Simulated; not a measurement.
A trace of molecular dynamics of a periodic cell of 13 atoms, Th$_{4}$H$_{8}$S (surface ThH2(111), adsorbate S).

These are results of an electronic-structure code, DFT PBE, scalar-relativistic, plane waves, PAW, not measurements. Settings: accuracy low, cutoff 420 eV, k mesh 2x2x1, fermi-dirac smearing 0.1 eV, no spin polarisation.

```json
{"ensemble": "NVT, Nosé–Hoover chain", "set temperature": "500 K", "thermostat": "time constant 50 fs, chain length 3", "atoms held": "1 to 1", "seed": "565885"}
```

```tsv
time (fs)	T (K)	potential energy less start (eV)	conserved less start (meV/atom)
0.0	500	0.000	0.00
3.5	414	0.134	0.02
7.0	283	0.338	0.05
10.5	255	0.384	0.04
14.0	289	0.336	0.03
17.5	314	0.304	0.03
21.0	327	0.294	0.03
24.5	327	0.306	0.03
28.0	321	0.328	0.04
31.5	318	0.348	0.03
35.0	288	0.413	0.03
38.5	236	0.509	0.05
42.0	237	0.525	0.05
45.5	298	0.450	0.04
49.0	355	0.388	0.03
52.5	371	0.394	0.03
56.0	355	0.449	0.04
59.5	345	0.490	0.04
63.0	348	0.512	0.04
66.5	365	0.508	0.04
70.0	416	0.453	0.03
73.5	409	0.487	0.03
77.0	333	0.622	0.05
80.5	270	0.733	0.05
84.0	261	0.759	0.05
87.5	290	0.725	0.04
91.0	316	0.699	0.04
94.5	337	0.681	0.05
```

Can this run be trusted? Judge the integration.

The conserved energy stayed within 0.054 meV per atom of its start (net change 0.051 meV per atom), so the integration is sound. The mean temperature of the second half is 32 % below the set value. A run of 0.095 ps of so small a system gives no equilibrium averages. Limits of this set-up: coarse k mesh, thin slab, slab without dipole correction, low accuracy level. The time step was 0.5 fs.

Time of the run: 12 min on 1 thread of Arm Neoverse V2, with other jobs on the host, peak memory 0.74 GiB.
